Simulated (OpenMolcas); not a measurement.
**Os³⁺ among point charges: CASSCF and CASPT2 levels and susceptibility**

How does a field of 4 point charges split the states of Os³⁺, and what χT follows?

The numbers are computed with OpenMolcas 26.06 (state-averaged CASSCF and CASPT2, spin-orbit coupling by RASSI with atomic mean-field integrals), except any that are marked as measured or tabulated.

## Step 1: The system

| Quantity | Value |
| --- | --- |
| Species | Os³⁺ (osmium, Z = 76, 73 electrons) |
| Basis | ANO-RCC-VDZP [7s6p4d2f1g], 68 functions |
| Scalar Hamiltonian | DKH2, point nucleus |
| Inactive shells | 1s 2s 2p 3s 3p 3d 4s 4p 4d 4f 5s 5p |
| Active space | 5 electrons in 5 orbitals (5d) |
| Some configurations of this space | 5d5 |
| Orbitals | optimised for each spin and parity, averaged over all roots |

Outer shells as boxes (Hund's rule):

5d5
```
5d [↑ ][↑ ][↑ ][↑ ][↑ ]
```

The ion sits among 4 point charges of -2 e arranged as a square (D4h), 1.93 Å from the ion.

Each step is its own input file, run in one work folder so that later steps find the files of earlier ones. Labels, J, g values, rates, χT and fits are worked out afterwards by a script from the matrices that RASSI stores. The input lists half of the charges; inversion (Group=XYZ) makes the rest.

## Step 2: One- and two-electron integrals

a.inp reads:

```
&GATEWAY
Coord
1

Os 0.0 0.0 0.0
Basis=ANO-RCC-VDZP
Group=XYZ
NoMove
AngMom=0.0 0.0 0.0
AMFI
XField
2 Angstrom 0
1.930000 0.000000 0.000000 -2.000000
0.000000 1.930000 0.000000 -2.000000
&SEWARD
```

Run with:

```
> OMP_NUM_THREADS=1 MOLCAS_MEM=1689 MOLCAS_PROJECT=a pymolcas a.inp > a.log
```

Output:

```text
Basis set label: OS.ANO-RCC...7S6P4D2F1G.

      Electronic valence basis set:
      ------------------
      Associated Effective Charge  76.000000 au
      Associated Actual Charge     76.000000 au
      Nuclear Model: Point charge

      Shell  nPrim  nBasis  Cartesian Spherical Contaminant
         s      24       7        X
         p      21       6        X
         d      15       4                 X
         f      11       2                 X
         g       4       1                 X
                  Relativistic Douglas-Kroll-Hess integrals:
                    - DKH order of Hamiltonian: 2
                    - DKH order of Properties : 0
                  Atomic mean-field integrals
```

## Step 3: Reference wave functions, sextets of even parity, 1 root

a.inp reads:

```
&RASSCF
FileOrb=start.orb
Symmetry=1
Spin=6
nActEl=5 0 0
Inactive=15 19
Ras2=5 0
CIRoot=1 1 1
SDav=1
CIMx=300
Iter=120 100
PrWF=0.3
OrbListing=Nothing
MaxOrb=0
>>> COPY $Project.JobIph JOB001
```

start.orb holds the contracted functions of the basis, ordered by shell, or the orbitals of the step before.

Output (excerpt; [...] marks lines left out):

```text
[...]
      Number of active orbitals                  5
[...]
      Spin quantum number                      2.5
[...]
      Active orbitals                            5   0
[...]
      Number of CSFs                             1
      Number of root(s) required                 1
[...]
      Convergence after 12 iterations
[...]
      Natural orbitals and occupation numbers for root  1
      sym 1:   1.000000   1.000000   1.000000   1.000000   1.000000
::    RASSCF root number  1 Total energy: -17242.49813144
```

## Step 4: Reference wave functions, quartets of even parity, 24 roots

a.inp reads:

```
&RASSCF
FileOrb=start.orb
Symmetry=1
Spin=4
nActEl=5 0 0
Inactive=15 19
Ras2=5 0
CIRoot=24 24 1
SDav=24
CIMx=300
Iter=120 100
PrWF=0.3
OrbListing=Nothing
MaxOrb=0
>>> COPY $Project.JobIph JOB002
```

Run with:

```
> OMP_NUM_THREADS=1 MOLCAS_MEM=1689 MOLCAS_PROJECT=a pymolcas a.inp > a.log
```

Output (excerpt; [...] marks lines left out):

```text
[...]
      Number of active orbitals                  5
[...]
      Spin quantum number                      1.5
[...]
      Active orbitals                            5   0
[...]
      Number of CSFs                            24
      Number of root(s) required                24
[...]
      Convergence after  8 iterations
[...]
      Natural orbitals and occupation numbers for root  1
      sym 1:   1.000000   1.000000   1.988519   1.000000   0.011481
      Natural orbitals and occupation numbers for root  2
      sym 1:   1.002542   1.951606   1.016554   0.996605   0.032693
      Natural orbitals and occupation numbers for root  3
      sym 1:   0.996605   1.016554   1.002542   1.951606   0.032693
::    RASSCF root number  1 Total energy: -17242.54191148
::    RASSCF root number  2 Total energy: -17242.50141223
::    RASSCF root number  3 Total energy: -17242.50141223
[...]
::    RASSCF root number 21 Total energy: -17242.19624031
::    RASSCF root number 22 Total energy: -17242.19624031
::    RASSCF root number 23 Total energy: -17242.19122794
::    RASSCF root number 24 Total energy: -17242.11654134
```

## Step 5: Reference wave functions, doublets of even parity, 75 roots

a.inp reads:

```
&RASSCF
FileOrb=start.orb
Symmetry=1
Spin=2
nActEl=5 0 0
Inactive=15 19
Ras2=5 0
CIRoot=75 75 1
SDav=75
CIMx=300
Iter=120 100
PrWF=0.3
OrbListing=Nothing
MaxOrb=0
>>> COPY $Project.JobIph JOB003
```

Run with:

```
> OMP_NUM_THREADS=1 MOLCAS_MEM=1689 MOLCAS_PROJECT=a pymolcas a.inp > a.log
```

Output (excerpt; [...] marks lines left out):

```text
[...]
      Number of active orbitals                  5
[...]
      Spin quantum number                      0.5
[...]
      Active orbitals                            5   0
[...]
      Number of CSFs                            75
      Number of root(s) required                75
[...]
      Convergence after  8 iterations
[...]
      Natural orbitals and occupation numbers for root  1
      sym 1:   0.218972   1.027248   1.917077   1.783446   0.053257
      Natural orbitals and occupation numbers for root  2
      sym 1:   0.218972   1.783446   1.917077   1.027248   0.053257
      Natural orbitals and occupation numbers for root  3
      sym 1:   0.536405   1.458428   1.513833   1.458428   0.032906
::    RASSCF root number  1 Total energy: -17242.48162612
::    RASSCF root number  2 Total energy: -17242.48162612
::    RASSCF root number  3 Total energy: -17242.47786620
[...]
::    RASSCF root number 27 Total energy: -17242.36794784
::    RASSCF root number 28 Total energy: -17242.35309827
::    RASSCF root number 29 Total energy: -17242.35309827
::    RASSCF root number 30 Total energy: -17242.34563390
```

## Step 6: RASSI: spin-orbit coupling between the states

a.inp reads:

```
&RASSI
NrOfJobIphs=3 1 24 75
1
1 2 3 4 5 6 7 8 9 10 11 12 13 14 15 16 17 18 19 20 21 22 23 24
1 2 3 4 5 6 7 8 9 10 11 12 13 14 15 16 17 18 19 20 21 22 23 24 25 26 27
28 29 30 31 32 33 34 35 36 37 38 39 40 41 42 43 44 45 46 47 48 49 50 51
52 53 54 55 56 57 58 59 60 61 62 63 64 65 66 67 68 69 70 71 72 73 74 75
IphNames
JOB001
JOB002
JOB003
EJob
SpinOrbit
DIPRint=1.0
SOCoupling=1000.0
Subsets=2
Property=9
'ANGMOM' 1 'ANGMOM' 2 'ANGMOM' 3 'MLTPL  1' 1 'MLTPL  1' 2 'MLTPL  1' 3
'AMFI' 1 'AMFI' 2 'AMFI' 3
SOProperty=3
'ANGMOM' 1 'ANGMOM' 2 'ANGMOM' 3
```

Output:

```text
SPIN-FREE ENERGIES:
  (Shifted by EMIN (a.u.) =     -17242.5419114765)

 SF State       Relative EMIN(au)   Rel lowest level(eV)    D:o, cm**(-1)      L_eff

     2             0.0000000000        0.0000000000              0.0000         2.9
     3             0.0404992481        1.1020406841           8888.5576         2.9
     4             0.0404992481        1.1020406841           8888.5576         2.9
     1             0.0437800360        1.1913154700           9608.6073         0.0
     5             0.0565543200        1.5389214449          12412.2385         3.0
    26             0.0602853575        1.6404481479          13231.1066         3.7
    27             0.0602853575        1.6404481479          13231.1066         3.7
    28             0.0640452735        1.7427606735          14056.3128         3.1
    29             0.0686995528        1.8694100649          15077.8090         4.2
    30             0.0705239174        1.9190535568          15478.2108         3.9
    31             0.0747312943        2.0335421152          16401.6233         4.5
    32             0.0895124900        2.4357589392          19645.7207         3.2
    33             0.0895124900        2.4357589392          19645.7207         3.2
     6             0.0919542496        2.5022026029          20181.6250         3.1
    34             0.0954705558        2.5978861683          20953.3650         4.0
     7             0.0956996435        2.6041199633          21003.6440         2.6
     8             0.0956996435        2.6041199633          21003.6440         2.6
    35             0.1059942260        2.8842498235          23263.0437         4.3
    36             0.1059942260        2.8842498235          23263.0437         4.3
     9             0.1155506782        3.1442941362          25360.4425         3.4
    10             0.1155506782        3.1442941362          25360.4425         3.4
    37             0.1235615042        3.3622798156          27118.6156         4.5
    38             0.1235615042        3.3622798156          27118.6156         4.5
    39             0.1284539401        3.4954097797          28192.3812         3.8
    40             0.1288779530        3.5069477566          28285.4412         4.3
    41             0.1336994665        3.6381478241          29343.6411         4.3
    11             0.1394807281        3.7954639650          30612.4814         2.7
    42             0.1443645896        3.9283606069          31684.3651         3.3
    12             0.1450759107        3.9477166403          31840.4820         3.9
    43             0.1527754497        4.1572317701          33530.3355         4.6
    44             0.1549785921        4.2171823294          34013.8694         3.8
    45             0.1549785921        4.2171823294          34013.8694         3.8
    46             0.1606337941        4.3710682147          35255.0427         4.6
    47             0.1607474220        4.3741601887          35279.9812         4.7
    48             0.1668405790        4.5399634374          36617.2746         4.8
    49             0.1668405790        4.5399634374          36617.2746         4.8
    13             0.1697300652        4.6185903608          37251.4435         3.1
    14             0.1698359347        4.6214712188          37274.6792         3.1
    15             0.1701047381        4.6287857298          37333.6747         3.0
    50             0.1719824406        4.6798806178          37745.7827         4.7
Eigenvalues of complex Hamiltonian:
   -----------------------------------
  (Shifted by EMIN (a.u.) =     -17242.5419114765)

 SO State       Relative EMIN(au)   Rel lowest level(eV)    D:o, cm**(-1)     J-value

     1            -0.0195695851        0.0000000000              0.0000         2.7
     2            -0.0195695851        0.0000000000              0.0000         2.7
     3            -0.0134222785        0.1672767341           1349.1778         3.1
     4            -0.0134222785        0.1672767341           1349.1778         3.1
     5             0.0064123251        0.7070037931           5702.3702         2.4
     6             0.0064123251        0.7070037931           5702.3702         2.4
     7             0.0194787382        1.0625590064           8570.1164         2.2
     8             0.0194787382        1.0625590064           8570.1164         2.2
     9             0.0236243292        1.1753662849           9479.9684         2.5
    10             0.0236243292        1.1753662849           9479.9684         2.5
    11             0.0237275014        1.1781737445           9502.6121         1.7
    12             0.0237275014        1.1781737445           9502.6121         1.7
    13             0.0303862462        1.3593674205          10964.0377         3.4
    14             0.0303862462        1.3593674205          10964.0377         3.4
    15             0.0367368392        1.5321758591          12357.8317         2.4
    16             0.0367368392        1.5321758591          12357.8317         2.4
    17             0.0425150229        1.6894082467          13625.9964         2.1
    18             0.0425150229        1.6894082467          13625.9964         2.1
    19             0.0444060642        1.7408661035          14041.0320         3.2
    20             0.0444060642        1.7408661035          14041.0320         3.2
    21             0.0454925004        1.7704295387          14279.4772         2.4
    22             0.0454925004        1.7704295387          14279.4772         2.4
    23             0.0550874882        2.0315224566          16385.3336         3.0
    24             0.0550874882        2.0315224566          16385.3336         3.0
    25             0.0555949509        2.0453312214          16496.7088         2.5
    26             0.0555949509        2.0453312214          16496.7088         2.5
    27             0.0585029399        2.1244616337          17134.9386         3.3
    28             0.0585029399        2.1244616337          17134.9386         3.3
    29             0.0637905479        2.2683447765          18295.4345         2.8
    30             0.0637905479        2.2683447765          18295.4345         2.8
    31             0.0696142833        2.4268166888          19573.5966         2.5
    32             0.0696142833        2.4268166888          19573.5966         2.5
    33             0.0697829406        2.4314060872          19610.6126         3.1
    34             0.0697829406        2.4314060872          19610.6126         3.1
    35             0.0715705020        2.4800481116          20002.9370         2.9
    36             0.0715705020        2.4800481116          20002.9370         2.9
    37             0.0810392516        2.7377059159          22081.0874         2.9
    38             0.0810392516        2.7377059159          22081.0874         2.9
    39             0.0856013727        2.8618475534          23082.3572         3.4
    40             0.0856013727        2.8618475534          23082.3572         3.4
    41             0.0871091298        2.9028757154          23413.2716         2.9
Weights of the five most important spin-orbit-free states for each spin-orbit state.

 SO State  Total energy (au)           Spin-free states, spin, and weights
 -------------------------------------------------------------------------------------------------------
    1        -0.019570       2 1.5  0.6830    5 1.5  0.0865    4 1.5  0.0372    3 1.5  0.0372   28 0.5  0.0179
    2        -0.019570       2 1.5  0.6830    5 1.5  0.0865    4 1.5  0.0372    3 1.5  0.0372   28 0.5  0.0179
    3        -0.013422       2 1.5  0.8141    3 1.5  0.0421    4 1.5  0.0421    5 1.5  0.0178   34 0.5  0.0178
    4        -0.013422       2 1.5  0.8141    3 1.5  0.0421    4 1.5  0.0421    5 1.5  0.0178   34 0.5  0.0178
    5         0.006412       4 1.5  0.2377    3 1.5  0.2377    1 2.5  0.1484   28 0.5  0.1066    2 1.5  0.1035
    6         0.006412       4 1.5  0.2377    3 1.5  0.2377    1 2.5  0.1484   28 0.5  0.1066    2 1.5  0.1035
    7         0.019479       1 2.5  0.4544    4 1.5  0.1394    3 1.5  0.1394    6 1.5  0.0714    2 1.5  0.0414
    8         0.019479       1 2.5  0.4544    4 1.5  0.1394    3 1.5  0.1394    6 1.5  0.0714    2 1.5  0.0414
    9         0.023624       4 1.5  0.2805    3 1.5  0.2805    1 2.5  0.2092   29 0.5  0.0822    6 1.5  0.0289
   10         0.023624       4 1.5  0.2805    3 1.5  0.2805    1 2.5  0.2092   29 0.5  0.0822    6 1.5  0.0289
   11         0.023728       1 2.5  0.4797    3 1.5  0.2149    4 1.5  0.2149   42 0.5  0.0153   34 0.5  0.0127
   12         0.023728       1 2.5  0.4797    3 1.5  0.2149    4 1.5  0.2149   42 0.5  0.0153   34 0.5  0.0127
```

Time for these steps: 25 s (1 thread of Arm Neoverse V1, shared host).

States without spin-orbit coupling:

```
state  degeneracy  E (cm-1)  free-ion L (%)
  4B1           1         0          F (45)
   4E           2      8889          G (34)
  6A1           1      9609         S (100)
  4B2           1     12412          F (43)
   2E           2     13231          G (30)
  2A1           1     14056          D (37)
  2A2           1     15078          G (33)
  2B1           1     15478          G (30)
  2A1           1     16402          G (47)
   2E           2     19646          F (41)
  4A2           1     20182          G (59)
  2B2           1     20953          D (23)
   4E           2     21004          G (31)
   2E           2     23263          H (31)
   4E           2     25360          G (69)
   2E           2     27119          I (37)
  2A2           1     28192          F (44)
  2A1           1     28285          I (35)
  2B2           1     29344          I (36)
  4A1           1     30612          D (61)
  2B2           1     31684          F (42)
  4A1           1     31840          G (97)
  2B1           1     33530          I (47)
   2E           2     34014          G (36)
```

With spin-orbit coupling:

| E (cm-1) | Degeneracy | Label | 2S+1 | g |
| --- | --- | --- | --- | --- |
| 0.0 | 2 | E1/2 | 4 | 1.04 1.04 2.70 |
| 1349 | 2 | E3/2 | 4 | 0.60 4.37 4.37 |
| 5702 | 2 | E1/2 | 4 | 1.78 1.78 2.95 |
| 8570 | 2 | E3/2 | 6 | 0.57 0.57 3.71 |
| 9480 | 2 | E1/2 | 4 | 0.00 0.00 0.22 |
| 9503 | 2 | E3/2 | 6 | 1.42 1.42 6.11 |
| 10964 | 2 | E3/2 | 4 | 1.73 3.68 3.68 |
| 12358 | 2 | E1/2 | 6 | 1.87 2.42 2.42 |
| 13626 | 2 | E3/2 | 4 | 0.66 0.66 3.49 |
| 14041 | 2 |  | 2 | 1.91 2.22 2.22 |
| 14279 | 2 | E3/2 | 4 | 0.11 0.11 0.48 |
| 16385 | 2 | E3/2 | 2 | 0.04 0.04 1.65 |
| 16497 | 2 | E1/2 | 4 | 0.22 0.22 4.48 |
| 17135 | 2 | E1/2 | 2 | 0.09 0.09 1.27 |
| 18295 | 2 | E1/2 | 2 | 0.84 1.75 1.75 |
| 19574 | 2 | E3/2 | 2 | 0.14 0.87 0.87 |
| 19611 | 2 | E1/2 | 2 | 0.37 0.37 1.01 |
| 20003 | 2 | E3/2 | 2 | 0.12 0.83 0.83 |
| 22081 | 2 | E1/2 | 2 | 0.16 0.16 1.93 |
| 23082 | 2 |  | 2 | 0.60 2.94 2.94 |
| 23413 | 2 | E1/2 | 4 | 0.11 0.53 0.53 |
| 24057 | 2 | E1/2 | 4 | 0.85 0.85 4.45 |
| 25052 | 2 | E3/2 | 2 | 0.01 0.35 0.35 |
| 25462 | 2 | E1/2 | 4 | 1.40 1.43 1.43 |

The table of states holds 24 of 76 computed; the rest, higher up, is left out. Principal g values are given for doublets only; a zero marks a field direction without first-order Zeeman splitting.

Powder χT (cm³ K/mol): 0.30 at 2 K, 0.30 at 5 K, 0.31 at 10 K, 0.32 at 20 K, 0.35 at 50 K, 0.41 at 100 K, 0.47 at 150 K, 0.53 at 200 K, 0.59 at 250 K, 0.65 at 300 K.

Orbitals of the lowest block (energies include the constant potential of the surroundings):

```
shell     space  energy (hartree)  mean occupation  ⟨r²⟩ (bohr²)
   1s  inactive        -2722.7989            2.000      0.000402
   2s  inactive         -479.0792            2.000       0.00656
   2p  inactive         -418.9054            6.000       0.00546
   3s  inactive         -113.1273            2.000        0.0428
   3p  inactive          -95.0286            6.000        0.0435
   3d  inactive          -73.8759           10.000        0.0364
   4s  inactive          -24.3611            2.000         0.211
   4p  inactive          -18.2849            6.000         0.239
   4d  inactive          -10.4104           10.000         0.277
   4f  inactive           -1.6454           14.000         0.371
   5s  inactive           -2.9794            2.000          1.17
   5p  inactive           -1.2933            6.000          1.53
   5d      RAS2                              5.000          3.50
```

(Part 1 of 2 ends here.)
